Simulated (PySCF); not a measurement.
**GaSe⁻: the SCF solver's settings**

Do solver options change the result for GaSe⁻, or only the number of cycles?

Method: method and basis as typed in the scripts; program: PySCF 2.14.0.

1 further run of the same task is left out (it didn't finish).

## Step 1: Where the work starts

GaSe⁻: 2 atoms, charge -1, spin multiplicity 1.

Bond lengths: Ga1–Se2 2.420 Å.

## Step 2: The base run

Input file input.py:

```python
from pyscf import gto, scf

mol = gto.M(
    atom='Ga 0 0 0; Se 0 0 2.42',
    basis='sbkjc',
    ecp={'Ga': 'sbkjc', 'Se': 'sbkjc'},
    charge=-1,
    spin=0,
    verbose=4,
)
mf = scf.UHF(mol)
mf.kernel()
mf.mulliken_pop()
mf.dip_moment()
print('orbital energies (hartree):', [e[max(0, n-3):n+3].round(4) for e, n in zip(mf.mo_energy, mol.nelec)])
```

The run is started by

```console
$ OMP_NUM_THREADS=1 python input.py
```

The log of this run is left out.

In short: E(SCF) = -266.382369 Eh, 13 cycles.

The bond length is a typed value, not an optimised one. The dipole of an ion depends on the origin.

## Step 3: Second-order solver on

Variant 1 changes second-order solver: off → on.

input.py: that of step 2 with these lines changed.

```diff
@@ -11,2 +11,3 @@
 mf = scf.UHF(mol)
+mf = mf.newton()
 mf.kernel()
```

The run is started by

```console
$ OMP_NUM_THREADS=1 python input.py
```

What it wrote:

```text
PySCF version 2.14.0

[INPUT] verbose = 4
[INPUT] num. atoms = 2
[INPUT] num. electrons = 28
[INPUT] charge = -1
[INPUT] spin (= nelec alpha-beta = 2S) = 0
[INPUT] symmetry False subgroup None
[INPUT] Mole.unit = angstrom
[INPUT] Symbol           X                Y                Z      unit          X                Y                Z       unit  Magmom
[INPUT]  1 Ga     0.000000000000   0.000000000000   0.000000000000 AA    0.000000000000   0.000000000000   0.000000000000 Bohr   0.0
[INPUT]  2 Se     0.000000000000   0.000000000000   2.420000000000 AA    0.000000000000   0.000000000000   4.573137221447 Bohr   0.0

nuclear repulsion = 27.552201890876
number of shells = 15
number of NR pGTOs = 82
number of NR cGTOs = 39
basis = sbkjc
ecp = {'Ga': 'sbkjc', 'Se': 'sbkjc'}

******** <class 'pyscf.soscf.newton_ah.SecondOrderUHF'> ********
method = SecondOrderUHF
initial guess = minao
damping factor = 0
level_shift factor = 0
DIIS = <class 'pyscf.scf.diis.CDIIS'>
diis_start_cycle = 1
diis_space = 8
diis_damp = 0
SCF conv_tol = 1e-09
SCF conv_tol_grad = None
SCF max_cycles = 50
direct_scf = True
direct_scf_tol = 1e-13
number electrons alpha = 14  beta = 14
******** <class 'pyscf.scf.uhf.UHF'> Newton solver flags ********
SCF tol = 1e-09
conv_tol_grad = None
max. SCF cycles = 50
direct_scf = True
direct_scf_tol = 1e-13
max_cycle_inner = 12
max_stepsize = 0.05
ah_start_tol = 1e+09
ah_level_shift = 0
ah_conv_tol = 1e-12
ah_lindep = 1e-14
ah_start_cycle = 1
ah_max_cycle = 40
ah_grad_trust_region = 2.5
kf_interval = 4
kf_trust_region = 5
canonicalization = True
Set conv_tol_grad to 3.16228e-05

[... the frontier-level lines of each cycle are left out ...]

Initial guess E= -227.76788671012  |g|= 10.8319
macro= 0  E= -252.817988489176  delta_E= -25.0501  |g|= 5.94145  3 KF 15 JK
macro= 1  E= -259.868937534214  delta_E= -7.05095  |g|= 3.37351  3 KF 15 JK
macro= 2  E= -263.504204515302  delta_E= -3.63527  |g|= 1.6278  3 KF 15 JK
macro= 3  E= -264.751031872952  delta_E= -1.24683  |g|= 0.901084  3 KF 15 JK
macro= 4  E= -265.754323273272  delta_E= -1.00329  |g|= 0.481045  3 KF 16 JK
macro= 5  E= -266.116505170524  delta_E= -0.362182  |g|= 0.142266  3 KF 18 JK
macro= 6  E= -266.226628854127  delta_E= -0.110124  |g|= 0.0685457  3 KF 21 JK
macro= 7  E= -266.355358642478  delta_E= -0.12873  |g|= 0.0780555  4 KF 21 JK
macro= 8  E= -266.378686533899  delta_E= -0.0233279  |g|= 0.0176884  4 KF 21 JK
macro= 9  E= -266.382368424824  delta_E= -0.00368189  |g|= 0.000463816  4 KF 31 JK
macro= 10  E= -266.382368530131  delta_E= -1.05308e-07  |g|= 2.15238e-05  2 KF 14 JK
macro= 11  E= -266.382368530132  delta_E= -3.41061e-13  |g|= 1.15634e-05  1 KF 2 JK
Canonicalize SCF orbitals
macro X = 12  E=-266.382368530132  |g|= 1.15634e-05  total 37 KF 217 JK
converged SCF energy = -266.382368530132  <S^2> = 9.5084474e-09  2S+1 = 1
 ** Mulliken pop       alpha | beta **
pop of  0 Ga 3s        0.75501 | 0.75501
pop of  0 Ga 4s        0.45947 | 0.45947
pop of  0 Ga 5s        0.50583 | 0.50582
pop of  0 Ga 6s        0.22433 | 0.22433
pop of  0 Ga 3px       0.83274 | 0.83274
pop of  0 Ga 3py       0.83274 | 0.83274
pop of  0 Ga 3pz       0.83918 | 0.83918
pop of  0 Ga 4px       0.05915 | 0.05913
pop of  0 Ga 4py       0.05914 | 0.05914
pop of  0 Ga 4pz       0.17050 | 0.17049
pop of  0 Ga 5px       0.03487 | 0.03486
pop of  0 Ga 5py       0.03486 | 0.03487
pop of  0 Ga 5pz       0.21889 | 0.21889
pop of  0 Ga 6px       0.16731 | 0.16731
pop of  0 Ga 6py       0.16731 | 0.16731
pop of  0 Ga 6pz       0.16722 | 0.16722
pop of  0 Ga 3dxy      0.69955 | 0.69955
pop of  0 Ga 3dyz      0.70092 | 0.70092
pop of  0 Ga 3dz^2     0.70084 | 0.70084
pop of  0 Ga 3dxz      0.70092 | 0.70092
pop of  0 Ga 3dx2-y2    0.69955 | 0.69955
pop of  0 Ga 4dxy      0.24586 | 0.24586
pop of  0 Ga 4dyz      0.24447 | 0.24447
pop of  0 Ga 4dz^2     0.24380 | 0.24380
pop of  0 Ga 4dxz      0.24447 | 0.24447
pop of  0 Ga 4dx2-y2    0.24586 | 0.24586
pop of  0 Ga 5dxy      0.05460 | 0.05460
pop of  0 Ga 5dyz      0.05778 | 0.05778
pop of  0 Ga 5dz^2     0.06306 | 0.06306
pop of  0 Ga 5dxz      0.05778 | 0.05778
pop of  0 Ga 5dx2-y2    0.05460 | 0.05460
pop of  1 Se 4s        0.85563 | 0.85563
pop of  1 Se 5s        0.09533 | 0.09533
pop of  1 Se 4px       0.58379 | 0.58381
pop of  1 Se 4py       0.58381 | 0.58380
pop of  1 Se 4pz       0.55651 | 0.55651
pop of  1 Se 5px       0.31898 | 0.31898
pop of  1 Se 5py       0.31898 | 0.31898
pop of  1 Se 5pz       0.14441 | 0.14441
In total            14.00000 | 14.00000
 ** Mulliken atomic charges   ( Nelec_alpha | Nelec_beta ) **
charge of  0Ga =     -0.08509  (    10.54255     10.54254 )
charge of  1Se =     -0.91491  (     3.45745      3.45746 )

WARN: System has nonzero charge -1; the dipole moment is origin-dependent.
Location of origin: [0. 0. 0.]

Dipole moment(X, Y, Z, Debye): -0.00004,  0.00001, -9.66627
orbital energies (hartree): [array([-0.0979, -0.0979, -0.0928,  0.2277,  0.2277,  0.3109]), array([-0.0979, -0.0979, -0.0928,  0.2277,  0.2277,  0.3109])]
```

Run time: 2.2 s. Hardware: 1 thread of Intel Xeon Platinum 8259CL at 2.50GHz, shared host; peak memory 0.13 GiB.

Outcome: E(SCF) = -266.382369 Eh (no change), 12 macro-iterations.

## Step 4: DIIS space 2

Variant 2 changes DIIS space: default → 2.

input.py: that of step 2 with these lines changed.

```diff
@@ -11,2 +11,3 @@
 mf = scf.UHF(mol)
+mf.diis_space = 2
 mf.kernel()
```

The run is started by

```console
$ OMP_NUM_THREADS=1 python input.py
```

What it wrote:

```text
[... 20 set-up lines left out, the same as in an earlier log ...]
******** <class 'pyscf.scf.uhf.UHF'> ********
method = UHF
[... 5 set-up lines left out, the same as in an earlier log ...]
diis_space = 2
[... 7 set-up lines left out, the same as in an earlier log ...]
Set gradient conv threshold to 3.16228e-05
init E= -256.852687396792

[... the frontier-level lines of each cycle are left out ...]

cycle= 1 E= -227.76788671012  delta_E= 29.1  |g|= 10.8  |ddm|= 15.2
cycle= 2 E= -223.637050475396  delta_E= 4.13  |g|= 9.86  |ddm|= 17.1
cycle= 3 E= -265.251752283571  delta_E= -41.6  |g|= 1.64  |ddm|= 8.58
cycle= 4 E= -262.60613977949  delta_E= 2.65  |g|= 1.45  |ddm|=  4.5
cycle= 5 E= -265.792644933305  delta_E= -3.19  |g|= 0.874  |ddm|=  4.9
cycle= 6 E= -266.256647036312  delta_E= -0.464  |g|= 0.467  |ddm|= 2.29
cycle= 7 E= -266.245379321052  delta_E= 0.0113  |g|= 0.361  |ddm|= 1.46
cycle= 8 E= -266.3716596002  delta_E= -0.126  |g|= 0.16  |ddm|= 0.678
cycle= 9 E= -266.38026787248  delta_E= -0.00861  |g|= 0.0924  |ddm|= 0.213
cycle= 10 E= -266.381584946508  delta_E= -0.00132  |g|= 0.0229  |ddm|= 0.105
cycle= 11 E= -266.382156557033  delta_E= -0.000572  |g|= 0.0153  |ddm|= 0.0552
cycle= 12 E= -266.382322504811  delta_E= -0.000166  |g|= 0.00616  |ddm|= 0.0263
cycle= 13 E= -266.382350609605  delta_E= -2.81e-05  |g|= 0.00265  |ddm|= 0.0139
cycle= 14 E= -266.382361618561  delta_E= -1.1e-05  |g|= 0.00136  |ddm|= 0.00612
cycle= 15 E= -266.382366038019  delta_E= -4.42e-06  |g|= 0.000733  |ddm|= 0.00518
cycle= 16 E= -266.382367816907  delta_E= -1.78e-06  |g|= 0.00053  |ddm|= 0.00315
cycle= 17 E= -266.382368180998  delta_E= -3.64e-07  |g|= 0.000301  |ddm|= 0.00122
cycle= 18 E= -266.382368395317  delta_E= -2.14e-07  |g|= 0.00018  |ddm|= 0.000913
cycle= 19 E= -266.382368481306  delta_E= -8.6e-08  |g|= 0.000111  |ddm|= 0.000636
cycle= 20 E= -266.38236851336  delta_E= -3.21e-08  |g|= 7.43e-05  |ddm|= 0.000383
cycle= 21 E= -266.382368522787  delta_E= -9.43e-09  |g|= 4.41e-05  |ddm|= 0.000186
cycle= 22 E= -266.382368527407  delta_E= -4.62e-09  |g|= 2.68e-05  |ddm|= 0.000135
cycle= 23 E= -266.382368529364  delta_E= -1.96e-09  |g|= 1.67e-05  |ddm|= 9.58e-05
cycle= 24 E= -266.382368530034  delta_E= -6.7e-10  |g|= 1.12e-05  |ddm|= 5.28e-05
Extra cycle  E= -266.382368530292  delta_E= -2.58e-10  |g|= 7.63e-06  |ddm|= 3.51e-05
converged SCF energy = -266.382368530292  <S^2> = 2.1318591e-10  2S+1 = 1
 ** Mulliken pop       alpha | beta **
pop of  0 Ga 3s        0.75501 | 0.75501
pop of  0 Ga 4s        0.45947 | 0.45947
pop of  0 Ga 5s        0.50582 | 0.50582
pop of  0 Ga 6s        0.22433 | 0.22433
pop of  0 Ga 3px       0.83274 | 0.83274
pop of  0 Ga 3py       0.83274 | 0.83274
pop of  0 Ga 3pz       0.83918 | 0.83918
pop of  0 Ga 4px       0.05915 | 0.05915
pop of  0 Ga 4py       0.05915 | 0.05915
pop of  0 Ga 4pz       0.17049 | 0.17049
pop of  0 Ga 5px       0.03487 | 0.03487
pop of  0 Ga 5py       0.03487 | 0.03487
pop of  0 Ga 5pz       0.21888 | 0.21888
pop of  0 Ga 6px       0.16731 | 0.16731
pop of  0 Ga 6py       0.16731 | 0.16731
pop of  0 Ga 6pz       0.16722 | 0.16722
pop of  0 Ga 3dxy      0.69955 | 0.69955
pop of  0 Ga 3dyz      0.70092 | 0.70092
pop of  0 Ga 3dz^2     0.70085 | 0.70085
pop of  0 Ga 3dxz      0.70092 | 0.70092
pop of  0 Ga 3dx2-y2    0.69955 | 0.69955
pop of  0 Ga 4dxy      0.24586 | 0.24586
pop of  0 Ga 4dyz      0.24447 | 0.24447
pop of  0 Ga 4dz^2     0.24380 | 0.24380
pop of  0 Ga 4dxz      0.24447 | 0.24447
pop of  0 Ga 4dx2-y2    0.24586 | 0.24586
pop of  0 Ga 5dxy      0.05460 | 0.05460
pop of  0 Ga 5dyz      0.05778 | 0.05778
pop of  0 Ga 5dz^2     0.06306 | 0.06306
pop of  0 Ga 5dxz      0.05778 | 0.05778
pop of  0 Ga 5dx2-y2    0.05460 | 0.05460
pop of  1 Se 4s        0.85563 | 0.85563
pop of  1 Se 5s        0.09533 | 0.09533
pop of  1 Se 4px       0.58379 | 0.58380
pop of  1 Se 4py       0.58380 | 0.58379
pop of  1 Se 4pz       0.55652 | 0.55652
pop of  1 Se 5px       0.31898 | 0.31898
pop of  1 Se 5py       0.31898 | 0.31898
pop of  1 Se 5pz       0.14442 | 0.14442
In total            14.00000 | 14.00000
 ** Mulliken atomic charges   ( Nelec_alpha | Nelec_beta ) **
charge of  0Ga =     -0.08509  (    10.54254     10.54254 )
charge of  1Se =     -0.91491  (     3.45746      3.45746 )

WARN: System has nonzero charge -1; the dipole moment is origin-dependent.
Location of origin: [0. 0. 0.]

Dipole moment(X, Y, Z, Debye): -0.00000, -0.00000, -9.66630
orbital energies (hartree): [array([-0.0979, -0.0979, -0.0928,  0.2277,  0.2277,  0.3109]), array([-0.0979, -0.0979, -0.0928,  0.2277,  0.2277,  0.3109])]
```

It took 1.6 s on 1 thread of Intel Xeon Platinum 8259CL at 2.50GHz, shared host.

Result: E(SCF) = -266.382369 Eh (no change), 24 cycles.

## Step 5: Cycle limit 200

Variant 3 changes cycle limit: 50 → 200.

input.py: that of step 2 with these lines changed.

```diff
@@ -11,2 +11,3 @@
 mf = scf.UHF(mol)
+mf.max_cycle = 200
 mf.kernel()
```

The run is started by

```console
$ OMP_NUM_THREADS=1 python input.py
```

What it wrote:

```text
[... 31 set-up lines left out, the same as in an earlier log ...]
SCF max_cycles = 200
[... 4 set-up lines left out, the same as in an earlier log ...]
init E= -256.852687396792

[... the frontier-level lines of each cycle are left out ...]

cycle= 1 E= -227.76788671012  delta_E= 29.1  |g|= 10.8  |ddm|= 15.2
cycle= 2 E= -223.637050475396  delta_E= 4.13  |g|= 9.86  |ddm|= 17.1
cycle= 3 E= -265.251752283571  delta_E= -41.6  |g|= 1.64  |ddm|= 8.58
cycle= 4 E= -262.166824632803  delta_E= 3.08  |g|= 1.81  |ddm|= 3.89
cycle= 5 E= -266.246018958428  delta_E= -4.08  |g|= 0.655  |ddm|= 3.32
cycle= 6 E= -266.378237376977  delta_E= -0.132  |g|= 0.0857  |ddm|= 0.833
cycle= 7 E= -266.382017094732  delta_E= -0.00378  |g|= 0.0151  |ddm|= 0.178
cycle= 8 E= -266.382330908216  delta_E= -0.000314  |g|= 0.00443  |ddm|= 0.0379
cycle= 9 E= -266.38236167724  delta_E= -3.08e-05  |g|= 0.00157  |ddm|= 0.0154
cycle= 10 E= -266.382367171302  delta_E= -5.49e-06  |g|= 0.00056  |ddm|= 0.00558
cycle= 11 E= -266.38236850355  delta_E= -1.33e-06  |g|= 9.84e-05  |ddm|= 0.00453
cycle= 12 E= -266.382368529857  delta_E= -2.63e-08  |g|= 1.28e-05  |ddm|= 0.00066
cycle= 13 E= -266.382368530276  delta_E= -4.19e-10  |g|= 4.36e-06  |ddm|= 5.03e-05
Extra cycle  E= -266.38236853035  delta_E= -7.44e-11  |g|= 3.08e-06  |ddm|= 1.18e-05
converged SCF energy = -266.38236853035  <S^2> = 1.8817286e-09  2S+1 = 1
 ** Mulliken pop       alpha | beta **
pop of  0 Ga 3s        0.75501 | 0.75501
pop of  0 Ga 4s        0.45947 | 0.45947
pop of  0 Ga 5s        0.50582 | 0.50582
pop of  0 Ga 6s        0.22433 | 0.22433
pop of  0 Ga 3px       0.83274 | 0.83274
pop of  0 Ga 3py       0.83274 | 0.83274
pop of  0 Ga 3pz       0.83918 | 0.83918
pop of  0 Ga 4px       0.05914 | 0.05915
pop of  0 Ga 4py       0.05915 | 0.05914
pop of  0 Ga 4pz       0.17050 | 0.17050
pop of  0 Ga 5px       0.03486 | 0.03487
pop of  0 Ga 5py       0.03487 | 0.03486
pop of  0 Ga 5pz       0.21889 | 0.21889
pop of  0 Ga 6px       0.16731 | 0.16731
pop of  0 Ga 6py       0.16731 | 0.16731
pop of  0 Ga 6pz       0.16722 | 0.16722
pop of  0 Ga 3dxy      0.69955 | 0.69955
pop of  0 Ga 3dyz      0.70092 | 0.70092
pop of  0 Ga 3dz^2     0.70084 | 0.70084
pop of  0 Ga 3dxz      0.70092 | 0.70092
pop of  0 Ga 3dx2-y2    0.69955 | 0.69955
pop of  0 Ga 4dxy      0.24586 | 0.24586
pop of  0 Ga 4dyz      0.24447 | 0.24447
pop of  0 Ga 4dz^2     0.24380 | 0.24380
pop of  0 Ga 4dxz      0.24447 | 0.24447
pop of  0 Ga 4dx2-y2    0.24586 | 0.24586
pop of  0 Ga 5dxy      0.05460 | 0.05460
pop of  0 Ga 5dyz      0.05778 | 0.05778
pop of  0 Ga 5dz^2     0.06306 | 0.06306
pop of  0 Ga 5dxz      0.05778 | 0.05778
pop of  0 Ga 5dx2-y2    0.05460 | 0.05460
pop of  1 Se 4s        0.85563 | 0.85563
pop of  1 Se 5s        0.09533 | 0.09533
pop of  1 Se 4px       0.58381 | 0.58379
pop of  1 Se 4py       0.58379 | 0.58381
pop of  1 Se 4pz       0.55652 | 0.55652
pop of  1 Se 5px       0.31898 | 0.31898
pop of  1 Se 5py       0.31898 | 0.31898
pop of  1 Se 5pz       0.14441 | 0.14441
In total            14.00000 | 14.00000
 ** Mulliken atomic charges   ( Nelec_alpha | Nelec_beta ) **
charge of  0Ga =     -0.08509  (    10.54255     10.54255 )
charge of  1Se =     -0.91491  (     3.45745      3.45745 )

WARN: System has nonzero charge -1; the dipole moment is origin-dependent.
Location of origin: [0. 0. 0.]

Dipole moment(X, Y, Z, Debye):  0.00000,  0.00000, -9.66623
orbital energies (hartree): [array([-0.0979, -0.0979, -0.0928,  0.2277,  0.2277,  0.3109]), array([-0.0979, -0.0979, -0.0928,  0.2277,  0.2277,  0.3109])]
```

Run time: 1.1 s. Hardware: 1 thread of Intel Xeon Platinum 8259CL at 2.50GHz, shared host.

This run: E(SCF) = -266.382369 Eh (no change), 13 cycles.

## Step 6: Smearing width 0.01 hartree

Variant 4 changes smearing width: none → 0.01 hartree.

input.py: that of step 2 with these lines changed.

```diff
@@ -11,2 +11,3 @@
 mf = scf.UHF(mol)
+mf = scf.addons.smearing_(mf, sigma=0.01, method='fermi')
 mf.kernel()
```

The run is started by

```console
$ OMP_NUM_THREADS=1 python input.py
```

What it wrote:

```text
[... 20 set-up lines left out, the same as in an earlier log ...]
******** <class 'pyscf.scf.smearing.SmearingUHF'> ********
method = SmearingUHF
[... 14 set-up lines left out, the same as in an earlier log ...]
init E= -256.852687396792
    sigma = 0.01  Optimized mu = 0.30007802594  entropy = 6.24633168103
    Total E(T) = -229.546781651305  Free energy = -229.609244968115  E0 = -229.57801330971
cycle= 1 E= -229.546781651305  delta_E= 27.3  |g|= 17.7  |ddm|= 13.9
    sigma = 0.01  Optimized mu = -1.61973173654  entropy = 1.91733596309
    Total E(T) = -224.986028494965  Free energy = -225.005201854596  E0 = -224.99561517478
cycle= 2 E= -224.986028494965  delta_E= 4.56  |g|= 15.7  |ddm|= 15.9
    sigma = 0.01  Optimized mu = -0.077788562549  entropy = 9.05793912997e-06
    Total E(T) = -264.674445413118  Free energy = -264.674445503697  E0 = -264.674445458408
cycle= 3 E= -264.674445413118  delta_E= -39.7  |g|= 3.57  |ddm|= 7.66
    sigma = 0.01  Optimized mu = 0.0520261816455  entropy = 0.00194693236327
    Total E(T) = -261.09309149869  Free energy = -261.093110968013  E0 = -261.093101233351
cycle= 4 E= -261.09309149869  delta_E= 3.58  |g|= 4.91  |ddm|= 3.18
    sigma = 0.01  Optimized mu = -0.0145497912497  entropy = 0.00184975522797
    Total E(T) = -265.936698753417  Free energy = -265.936717250969  E0 = -265.936708002193
cycle= 5 E= -265.936698753417  delta_E= -4.84  |g|= 1.91  |ddm|= 2.72
    sigma = 0.01  Optimized mu = 0.0397420178955  entropy = 9.4057964482e-07
    Total E(T) = -266.35413726594  Free energy = -266.354137275346  E0 = -266.354137270643
cycle= 6 E= -266.35413726594  delta_E= -0.417  |g|= 0.402  |ddm|= 0.869
    sigma = 0.01  Optimized mu = 0.076053076899  entropy = 1.61873304008e-05
    Total E(T) = -266.382055989244  Free energy = -266.382056151118  E0 = -266.382056070181
cycle= 7 E= -266.382055989244  delta_E= -0.0279  |g|= 0.0257  |ddm|= 0.324
    sigma = 0.01  Optimized mu = 0.0673495422083  entropy = 1.43024969876e-05
    Total E(T) = -266.382339473031  Free energy = -266.382339616056  E0 = -266.382339544544
cycle= 8 E= -266.382339473031  delta_E= -0.000283  |g|= 0.00839  |ddm|= 0.0372
    sigma = 0.01  Optimized mu = 0.0680705642692  entropy = 1.58414338204e-05
    Total E(T) = -266.382363878294  Free energy = -266.382364036708  E0 = -266.382363957501
cycle= 9 E= -266.382363878294  delta_E= -2.44e-05  |g|= 0.00144  |ddm|= 0.0126
    sigma = 0.01  Optimized mu = 0.0678815749703  entropy = 1.57902227773e-05
    Total E(T) = -266.382367557806  Free energy = -266.382367715708  E0 = -266.382367636757
cycle= 10 E= -266.382367557806  delta_E= -3.68e-06  |g|= 0.000452  |ddm|= 0.00523
    sigma = 0.01  Optimized mu = 0.0679560778755  entropy = 1.57486937337e-05
    Total E(T) = -266.382368338736  Free energy = -266.382368496223  E0 = -266.38236841748
cycle= 11 E= -266.382368338736  delta_E= -7.81e-07  |g|= 0.000173  |ddm|= 0.00305
    sigma = 0.01  Optimized mu = 0.0679531997303  entropy = 1.57759317525e-05
    Total E(T) = -266.382368381511  Free energy = -266.38236853927  E0 = -266.38236846039
cycle= 12 E= -266.382368381511  delta_E= -4.28e-08  |g|= 1.63e-05  |ddm|= 0.000827
    sigma = 0.01  Optimized mu = 0.0679496036134  entropy = 1.577276094e-05
    Total E(T) = -266.382368381876  Free energy = -266.382368539604  E0 = -266.38236846074
cycle= 13 E= -266.382368381876  delta_E= -3.66e-10  |g|= 4.26e-06  |ddm|= 5.35e-05
    sigma = 0.01  Optimized mu = 0.0679500673203  entropy = 1.57733178115e-05
    Total E(T) = -266.382368381887  Free energy = -266.38236853962  E0 = -266.382368460754
Extra cycle  E= -266.382368381887  delta_E= -1.09e-11  |g|= 2.17e-06  |ddm|= 1.07e-05
converged SCF energy = -266.382368381887  <S^2> = -1.0658141e-14  2S+1 = 1
 ** Mulliken pop       alpha | beta **
pop of  0 Ga 3s        0.75501 | 0.75501
pop of  0 Ga 4s        0.45947 | 0.45947
pop of  0 Ga 5s        0.50582 | 0.50582
pop of  0 Ga 6s        0.22433 | 0.22433
pop of  0 Ga 3px       0.83274 | 0.83274
pop of  0 Ga 3py       0.83274 | 0.83274
pop of  0 Ga 3pz       0.83918 | 0.83918
pop of  0 Ga 4px       0.05914 | 0.05914
pop of  0 Ga 4py       0.05914 | 0.05914
pop of  0 Ga 4pz       0.17049 | 0.17049
pop of  0 Ga 5px       0.03486 | 0.03486
pop of  0 Ga 5py       0.03486 | 0.03486
pop of  0 Ga 5pz       0.21889 | 0.21889
pop of  0 Ga 6px       0.16731 | 0.16731
pop of  0 Ga 6py       0.16731 | 0.16731
pop of  0 Ga 6pz       0.16722 | 0.16722
pop of  0 Ga 3dxy      0.69955 | 0.69955
pop of  0 Ga 3dyz      0.70092 | 0.70092
pop of  0 Ga 3dz^2     0.70084 | 0.70084
pop of  0 Ga 3dxz      0.70092 | 0.70092
pop of  0 Ga 3dx2-y2    0.69955 | 0.69955
pop of  0 Ga 4dxy      0.24586 | 0.24586
pop of  0 Ga 4dyz      0.24447 | 0.24447
pop of  0 Ga 4dz^2     0.24380 | 0.24380
pop of  0 Ga 4dxz      0.24447 | 0.24447
pop of  0 Ga 4dx2-y2    0.24586 | 0.24586
pop of  0 Ga 5dxy      0.05460 | 0.05460
pop of  0 Ga 5dyz      0.05778 | 0.05778
pop of  0 Ga 5dz^2     0.06306 | 0.06306
pop of  0 Ga 5dxz      0.05778 | 0.05778
pop of  0 Ga 5dx2-y2    0.05460 | 0.05460
pop of  1 Se 4s        0.85563 | 0.85563
pop of  1 Se 5s        0.09533 | 0.09533
pop of  1 Se 4px       0.58380 | 0.58380
pop of  1 Se 4py       0.58380 | 0.58380
pop of  1 Se 4pz       0.55652 | 0.55652
pop of  1 Se 5px       0.31898 | 0.31898
pop of  1 Se 5py       0.31898 | 0.31898
pop of  1 Se 5pz       0.14441 | 0.14441
In total            14.00000 | 14.00000
 ** Mulliken atomic charges   ( Nelec_alpha | Nelec_beta ) **
charge of  0Ga =     -0.08509  (    10.54255     10.54255 )
charge of  1Se =     -0.91491  (     3.45745      3.45745 )

WARN: System has nonzero charge -1; the dipole moment is origin-dependent.
Location of origin: [0. 0. 0.]

Dipole moment(X, Y, Z, Debye):  0.00000, -0.00000, -9.66624
orbital energies (hartree): [array([-0.0979, -0.0979, -0.0928,  0.2277,  0.2277,  0.3109]), array([-0.0979, -0.0979, -0.0928,  0.2277,  0.2277,  0.3109])]
```

Run time: 2 s. Hardware: 1 thread of Intel Xeon Platinum 8259CL at 2.50GHz, shared host.

This run: E(SCF) = -266.382368 Eh (no change), 13 cycles.

The energy is that at the smeared occupations, without the entropy term.

## Step 7: Comparison

```tsv
run	E(SCF) (hartree)	from base (eV)	cycles	gap (eV)
base	-266.382369	0	13	8.72
second-order solver on	-266.382369	0.0000	12 macro	8.72
DIIS space 2	-266.382369	0.0000	24	8.72
cycle limit 200	-266.382369	0.0000	13	8.72
smearing width 0.01 hartree	-266.382368	0.0000	13	n/a
```

Wall time on 1 thread of Intel Xeon Platinum 8259CL at 2.50GHz, shared host, start-up included: base 1.1 s; second-order solver on 2.2 s; DIIS space 2 1.6 s; cycle limit 200 1.1 s; smearing width 0.01 hartree 2 s.

Distance from each run's final energy (log10 hartree) by cycle:

```tsv
run	cycle 1	cycle 2	cycle 3	cycle 5	cycle 8	cycle 12
base	1.6	1.6	0.1	-0.9	-4.4	-9.3
second-order solver on	1.1	0.8	0.5	-0.2	-1.6	< -11
DIIS space 2	1.6	1.6	0.1	-0.2	-2.0	-4.3
cycle limit 200	1.6	1.6	0.1	-0.9	-4.4	-9.3
smearing width 0.01 hartree	1.6	1.6	0.2	-0.4	-4.5	-9.4
```

What this shows: With second-order solver on or DIIS space 2 or cycle limit 200 or smearing width 0.01 hartree the SCF ends at the base energy. The base needs 13 cycles and the run with DIIS space 2 needs 24.
